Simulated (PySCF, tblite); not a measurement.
# SiNH5: metal-cation adducts, part 2 of 3

tblite 0.8.0 and PySCF 2.14.0. Atoms count from 0.

## Step 9: Relaxing the molecule at PBE0-D3(BJ)/def2-SVP

This step treats AlH5NSi+, `N[SiH3].[Al+]`.

The job: settings as JSON, then the geometry in Å.

```
{"job": {"xc": "PBE0", "basis": "def2-SVP", "d3": "d3bj", "grid": 1, "kind": "geom"}, "charge": 1, "multiplicity": 1}
N      1.093846    -0.010513    -0.302396
Si    -0.797754     0.121368    -0.047035
H      1.537624     0.542084     0.442429
H      1.360602    -0.977616    -0.077546
H     -0.946940    -0.308952     1.338875
H     -1.016075     1.540154    -0.313544
H     -1.281405    -0.799766    -1.071436
Al     1.751336     0.504290    -2.053437
```

The log of the run:

```text
step   0  E = -588.93939349  max force = 0.022711
step   1  E = -588.94486605  max force = 0.007718
step   2  E = -588.94500781  max force = 0.005138
step   3  E = -588.94524077  max force = 0.002083
step   4  E = -588.94524556  max force = 0.002154
step   5  E = -588.94526297  max force = 0.000088
step   6  E = -588.94526301  max force = 0.000059
optimisation converged
```

It took 19 s on 1 thread of Arm Neoverse N1, shared host.

The steps of the relaxation:

| step | energy from step 0 (eV) | largest force component (eV/Å) |
| --- | --- | --- |
| 0 | 0.0000 | 1.1678 |
| 1 | -0.1489 | 0.3969 |
| 2 | -0.1528 | 0.2642 |
| 3 | -0.1591 | 0.1071 |
| 4 | -0.1592 | 0.1108 |
| 5 | -0.1597 | 0.0045 |
| 6 | -0.1597 | 0.0030 |

Close pairs (by a distance rule), those that changed most:

| bond | before (Å) | after (Å) | change (Å) |
| --- | --- | --- | --- |
| N0–Al7 | 1.940 | 2.126 | +0.186 |
| N0–Si1 | 1.913 | 1.858 | -0.055 |
| Si1–H5 | 1.460 | 1.484 | +0.024 |
| Si1–H6 | 1.460 | 1.484 | +0.024 |
| Si1–H4 | 1.459 | 1.481 | +0.023 |
| N0–H2 | 1.028 | 1.030 | +0.002 |
| N0–H3 | 1.028 | 1.030 | +0.002 |

The final coordinates are the input of the step that follows.

| at the end point | value |
| --- | --- |
| point group (found at 0.08 Å tolerance) | Cs |
| rotational constants (GHz, main isotopes) | 21.704, 2.884, 2.664 |

## Step 10: Harmonic vibrations (AlH₅NSi+): PBE0-D3(BJ)/def2-SVP

The job: settings as JSON, then the geometry in Å.

```
{"job": {"xc": "PBE0", "basis": "def2-SVP", "d3": "d3bj", "grid": 2, "kind": "hessian"}, "charge": 1, "multiplicity": 1}
N      1.083009    -0.021268    -0.282124
Si    -0.751322     0.106331    -0.013242
H      1.567855     0.547450     0.426297
H      1.386623    -0.985520    -0.086368
H     -1.031576    -0.306530     1.381643
H     -1.049907     1.533995    -0.287121
H     -1.322574    -0.804912    -1.035596
Al     1.814237     0.537342    -2.198587
```

The log of the run:

```text
coarse grid: 7416 points
cycle   1  E = -588.8538317664  dE =  7.783e-02  |g| = 2.529e-01  |ddm| = 2.367e+00
cycle   2  E = -588.8594342948  dE = -5.603e-03  |g| = 2.538e-01  |ddm| = 7.026e-01
cycle   3  E = -588.8725921517  dE = -1.316e-02  |g| = 6.236e-02  |ddm| = 2.199e-01
cycle   4  E = -588.8735785328  dE = -9.864e-04  |g| = 5.332e-03  |ddm| = 6.691e-02
cycle   5  E = -588.8735873353  dE = -8.803e-06  |g| = 1.589e-03  |ddm| = 9.835e-03
final grid: 61672 points
cycle   6  E = -588.9452465587  dE = -9.120e-06  |g| = 4.582e-03  |ddm| = 1.042e-02
cycle   7  E = -588.9452414248  dE =  5.134e-06  |g| = 6.650e-03  |ddm| = 8.464e-03
cycle   8  E = -588.9452513089  dE = -9.884e-06  |g| = 2.982e-04  |ddm| = 5.010e-03
cycle   9  E = -588.9452513363  dE = -2.740e-08  |g| = 4.983e-05  |ddm| = 4.336e-04
cycle  10  E = -588.9452513371  dE = -7.988e-10  |g| = 1.035e-05  |ddm| = 8.412e-05
cycle  11  E = -588.9452513371  dE = -4.115e-11  |g| = 1.301e-06  |ddm| = 1.780e-05
converged SCF energy = -588.9452513371

mode    cm-1
  1      78.4
  2     121.6
  3     345.8
  4     476.2
  5     647.4
  6     655.2
  7     678.2
  8     924.7
  9     926.9
 10     927.4
 11    1008.0
 12    1013.3
 13    1555.5
 14    2281.2
 15    2304.7
 16    2316.5
 17    3434.0
 18    3505.9
ZPE 138.771  H(298)-E 155.750  G(298)-E 63.768 kJ/mol  S 308.51 J/(mol K)
```

Run time: 78 s. Hardware: 1 thread of Arm Neoverse N1, shared host; peak memory 1.1 GiB.

Zero-point energy 138.77 kJ/mol (xTB gave 127.75).

## Step 11: Single point (AlH5NSi+): wB97X-D3(BJ)/def2-TZVP

Geometry: PBE0-D3(BJ)/def2-SVP.

Settings changed since step 10:

```diff
@@ -1,2 +1,2 @@
-{"job": {"xc": "PBE0", "basis": "def2-SVP", "d3": "d3bj", "grid": 2, "kind": "hessian"}, "charge": 1, "multiplicity": 1}
+{"job": {"kind": "sp", "xc": "wB97X", "basis": "def2-TZVP", "d3": "d3bj", "grid": 2}, "charge": 1, "multiplicity": 1}
 N      1.083009    -0.021268    -0.282124
```

The log of the run:

```text
coarse grid: 7416 points
cycle   1  E = -589.5406368908  dE =  3.548e-02  |g| = 2.914e-01  |ddm| = 1.828e+00
cycle   2  E = -589.5660274344  dE = -2.539e-02  |g| = 1.485e-01  |ddm| = 4.631e-01
cycle   3  E = -589.5693536859  dE = -3.326e-03  |g| = 5.033e-02  |ddm| = 1.022e-01
cycle   4  E = -589.5699504411  dE = -5.968e-04  |g| = 1.719e-02  |ddm| = 4.958e-02
cycle   5  E = -589.5700204927  dE = -7.005e-05  |g| = 2.337e-03  |ddm| = 1.457e-02
cycle   6  E = -589.5700242837  dE = -3.791e-06  |g| = 5.187e-04  |ddm| = 5.731e-03
final grid: 61672 points
cycle   7  E = -589.5658360295  dE = -2.061e-05  |g| = 2.632e-03  |ddm| = 1.014e-02
cycle   8  E = -589.5658366491  dE = -6.196e-07  |g| = 1.331e-03  |ddm| = 1.535e-03
cycle   9  E = -589.5658368469  dE = -1.978e-07  |g| = 3.366e-04  |ddm| = 6.208e-04
cycle  10  E = -589.5658368750  dE = -2.812e-08  |g| = 1.389e-04  |ddm| = 2.718e-04
cycle  11  E = -589.5658368807  dE = -5.759e-09  |g| = 1.572e-05  |ddm| = 1.377e-04
converged SCF energy = -589.5658368807
```

Wall time 6.1 s (1 thread of Arm Neoverse N1, shared host).

## Step 12: Optimising the geometry with GFN2-xTB

This step treats GaH₅NSi+, `N[SiH3].[Ga+]`.

The job: settings as JSON, then the geometry in Å.

```
{"job": {"kind": "relax", "xc": "GFN2-xTB", "basis": "xTB"}, "charge": 1, "multiplicity": 1}
N      1.080000    -0.092600    -0.185700
Si    -0.663000     0.097800    -0.041100
H      1.689000     0.562000     0.301000
H      1.464500    -1.002100    -0.179500
H     -1.238800    -0.230400     1.342800
H     -1.011700     1.507800    -0.332100
H     -1.304000    -0.821400    -1.012300
Ga     1.688400     0.593500    -1.986600
```

The log of the run:

```text
step      E/eV     max force
  0    -218.46937    2.868
  1    -218.68060    1.885
  2    -218.87978    1.224
  3    -218.96023    0.958
  4    -219.10871    0.964
  5    -219.14437    0.817
  6    -219.17179    0.407
  7    -219.18058    0.347
  8    -219.18874    0.266
  9    -219.19480    0.338
 10    -219.19839    0.209
 11    -219.20007    0.136
 12    -219.20163    0.148
 13    -219.20395    0.163
 14    -219.20625    0.165
 15    -219.20793    0.108
 16    -219.20885    0.080
 17    -219.20937    0.080
 18    -219.20985    0.062
 19    -219.21026    0.059
 20    -219.21068    0.061
 21    -219.21138    0.115
 22    -219.21247    0.158
 23    -219.21357    0.123
 24    -219.21411    0.041
 25    -219.21431    0.039
 26    -219.21448    0.050
 27    -219.21477    0.075
 28    -219.21516    0.073
 29    -219.21557    0.080
 30    -219.21592    0.087
 31    -219.21627    0.077
 32    -219.21665    0.080
 33    -219.21694    0.057
 34    -219.21706    0.025
 35    -219.21711    0.022
 36    -219.21716    0.025
 37    -219.21722    0.027
 38    -219.21726    0.015
 39    -219.21727    0.008
```

Relaxation path: (not every step is listed)

| step | energy from step 0 (eV) | largest force (eV/Å) |
| --- | --- | --- |
| 0 | 0.0000 | 2.8681 |
| 1 | -0.2112 | 1.8850 |
| 2 | -0.4104 | 1.2243 |
| 3 | -0.4909 | 0.9582 |
| 4 | -0.6393 | 0.9640 |
| 5 | -0.6750 | 0.8171 |
| 6 | -0.7024 | 0.4067 |
| 7 | -0.7112 | 0.3471 |
| 8 | -0.7194 | 0.2664 |
| 10 | -0.7290 | 0.2088 |
| 12 | -0.7323 | 0.1485 |
| 14 | -0.7369 | 0.1650 |
| 16 | -0.7395 | 0.0804 |
| 18 | -0.7405 | 0.0622 |
| 20 | -0.7413 | 0.0612 |
| 22 | -0.7431 | 0.1576 |
| 24 | -0.7447 | 0.0408 |
| 26 | -0.7451 | 0.0500 |
| 28 | -0.7458 | 0.0735 |
| 30 | -0.7466 | 0.0873 |
| 32 | -0.7473 | 0.0798 |
| 34 | -0.7477 | 0.0251 |
| 35 | -0.7477 | 0.0221 |
| 36 | -0.7478 | 0.0246 |
| 37 | -0.7478 | 0.0274 |
| 38 | -0.7479 | 0.0149 |
| 39 | -0.7479 | 0.0079 |

Distances of close pairs at the start and the end, largest changes first:

| bond | before (Å) | after (Å) | change (Å) |
| --- | --- | --- | --- |
| N0–Ga7 | 2.021 | 2.331 | +0.310 |
| N0–Si1 | 1.759 | 1.834 | +0.074 |
| Si1–H4 | 1.534 | 1.460 | -0.074 |
| N0–H3 | 0.987 | 1.020 | +0.033 |
| Si1–H6 | 1.483 | 1.463 | -0.020 |
| Si1–H5 | 1.481 | 1.464 | -0.017 |
| N0–H2 | 1.018 | 1.020 | +0.002 |

The final coordinates are the input of the step that follows.

## Step 13: Infrared spectrum with GFN2-xTB

The job: settings as JSON, then the geometry in Å.

```
{"job": {"kind": "ir", "xc": "GFN2-xTB", "basis": "xTB"}, "charge": 1, "multiplicity": 1}
N      1.029859    -0.024378    -0.266236
Si    -0.780047     0.101220     0.000454
H      1.502103     0.512605     0.461062
H      1.316504    -0.988172    -0.095100
H     -1.002464    -0.290696     1.389646
H     -1.035607     1.513440    -0.289778
H     -1.296540    -0.836714    -0.996571
Ga     1.970606     0.627223    -2.296952
```

The log of the run:

```text
mode    cm-1     km/mol
  1      81.1      1.31
  2      83.1      0.14
  3     232.3     52.52
  4     406.8     23.45
  5     563.4     61.57
  6     576.4     79.47
  7     628.2    253.66
  8     720.8    176.49
  9     734.6    153.22
 10     778.8    199.41
 11     903.9     46.98
 12     977.9    271.34
 13    1481.2     58.57
 14    2261.3     98.64
 15    2277.2    233.77
 16    2304.6    218.10
 17    3325.5      7.16
 18    3328.8     19.99
ZPE 129.592  H(298)-E 148.018  G(298)-E 50.520 kJ/mol  S 327.01 J/(mol K)
```

Which atoms move in the most intense modes:

| cm⁻¹ | km/mol | atoms |
| --- | --- | --- |
| 628 | 253.7 | N0 56 %, Si1 35 % |
| 721 | 176.5 | H6 50 %, H5 41 % |
| 735 | 153.2 | H4 60 %, H5 22 %, H6 14 % |
| 779 | 199.4 | H4 32 %, H6 31 %, H5 30 % |
| 978 | 271.3 | H2 44 %, H3 41 %, N0 13 % |
| 2261 | 98.6 | H5 81 %, H6 15 % |
| 2277 | 233.8 | H6 80 %, H5 15 % |
| 2305 | 218.1 | H4 94 % |

## Step 14: Optimising the geometry at PBE0-D3(BJ)/def2-SVP

This step treats GaH₅NSi+, `N[SiH3].[Ga+]`.

Settings changed since step 13:

```diff
@@ -1,2 +1,2 @@
-{"job": {"kind": "ir", "xc": "GFN2-xTB", "basis": "xTB"}, "charge": 1, "multiplicity": 1}
+{"job": {"xc": "PBE0", "basis": "def2-SVP", "d3": "d3bj", "grid": 1, "kind": "geom"}, "charge": 1, "multiplicity": 1}
 N      1.029859    -0.024378    -0.266236
```

The log of the run:

```text
step   0  E = -2271.07918332  max force = 0.012342
step   1  E = -2271.08107568  max force = 0.001918
step   2  E = -2271.08128020  max force = 0.001132
step   3  E = -2271.08134819  max force = 0.000504
step   4  E = -2271.08135376  max force = 0.000272
optimisation converged
```

Run time: 23 s. Hardware: 1 thread of Arm Neoverse N1, shared host.

The steps of the relaxation:

| step | energy from step 0 (eV) | largest force component (eV/Å) |
| --- | --- | --- |
| 0 | 0.0000 | 0.6347 |
| 1 | -0.0515 | 0.0986 |
| 2 | -0.0571 | 0.0582 |
| 3 | -0.0589 | 0.0259 |
| 4 | -0.0591 | 0.0140 |

Distances of close pairs at the start and the end, largest changes first:

| bond | before (Å) | after (Å) | change (Å) |
| --- | --- | --- | --- |
| N0–Ga7 | 2.331 | 2.249 | -0.082 |
| Si1–H4 | 1.460 | 1.482 | +0.022 |
| Si1–H6 | 1.463 | 1.485 | +0.022 |
| Si1–H5 | 1.464 | 1.486 | +0.021 |
| N0–H2 | 1.020 | 1.027 | +0.007 |
| N0–H3 | 1.020 | 1.027 | +0.007 |
| N0–Si1 | 1.834 | 1.841 | +0.007 |

The next job starts from the end point, and lists it.

| at the end point | value |
| --- | --- |
| point group (found at 0.08 Å tolerance) | C1 |
| rotational constants (GHz, main isotopes) | 20.198, 1.807, 1.708 |

## Step 15: Harmonic vibrations (GaH5NSi+): PBE0-D3(BJ)/def2-SVP

The job: settings as JSON, then the geometry in Å.

```
{"job": {"xc": "PBE0", "basis": "def2-SVP", "d3": "d3bj", "grid": 2, "kind": "hessian"}, "charge": 1, "multiplicity": 1}
N      1.077082    -0.024929    -0.278435
Si    -0.734788     0.086590     0.025266
H      1.588515     0.530814     0.418051
H      1.402803    -0.988673    -0.135828
H     -1.015877    -0.302386     1.427911
H     -1.060323     1.506600    -0.265326
H     -1.324627    -0.838683    -0.975017
Ga     1.771334     0.645063    -2.310218
```

The log of the run:

```text
coarse grid: 31312 points
cycle   1  E = -2271.0486605879  dE = -4.516e-01  |g| = 4.238e-01  |ddm| = 2.364e+00
cycle   2  E = -2271.0426359322  dE =  6.025e-03  |g| = 5.189e-01  |ddm| = 9.351e-01
cycle   3  E = -2271.0805523665  dE = -3.792e-02  |g| = 5.384e-02  |ddm| = 3.334e-01
cycle   4  E = -2271.0811962519  dE = -6.439e-04  |g| = 2.844e-02  |ddm| = 7.508e-02
cycle   5  E = -2271.0813521127  dE = -1.559e-04  |g| = 2.375e-03  |ddm| = 1.941e-02
cycle   6  E = -2271.0813536494  dE = -1.537e-06  |g| = 6.543e-04  |ddm| = 3.752e-03
final grid: 63072 points
cycle   7  E = -2271.0813428425  dE = -4.318e-08  |g| = 6.654e-04  |ddm| = 1.659e-03
cycle   8  E = -2271.0813428363  dE =  6.187e-09  |g| = 7.671e-04  |ddm| = 1.124e-03
cycle   9  E = -2271.0813429144  dE = -7.811e-08  |g| = 8.115e-05  |ddm| = 5.173e-04
cycle  10  E = -2271.0813429160  dE = -1.520e-09  |g| = 1.794e-05  |ddm| = 8.034e-05
cycle  11  E = -2271.0813429160  dE = -5.775e-11  |g| = 1.195e-06  |ddm| = 1.569e-05
converged SCF energy = -2271.0813429160

mode    cm-1
  1      73.0
  2      96.9
  3     278.7
  4     469.0
  5     652.9
  6     676.1
  7     682.3
  8     926.4
  9     929.6
 10     933.6
 11     983.0
 12    1001.8
 13    1558.6
 14    2276.0
 15    2296.5
 16    2309.4
 17    3462.0
 18    3536.1
ZPE 138.419  H(298)-E 155.750  G(298)-E 60.101 kJ/mol  S 320.81 J/(mol K)
```

Run time: 2.2 min. Hardware: 1 thread of Arm Neoverse N1, shared host; peak memory 1.3 GiB.

Zero-point energy 138.42 kJ/mol (xTB gave 129.59).

(Part 2 of 3 ends here.)
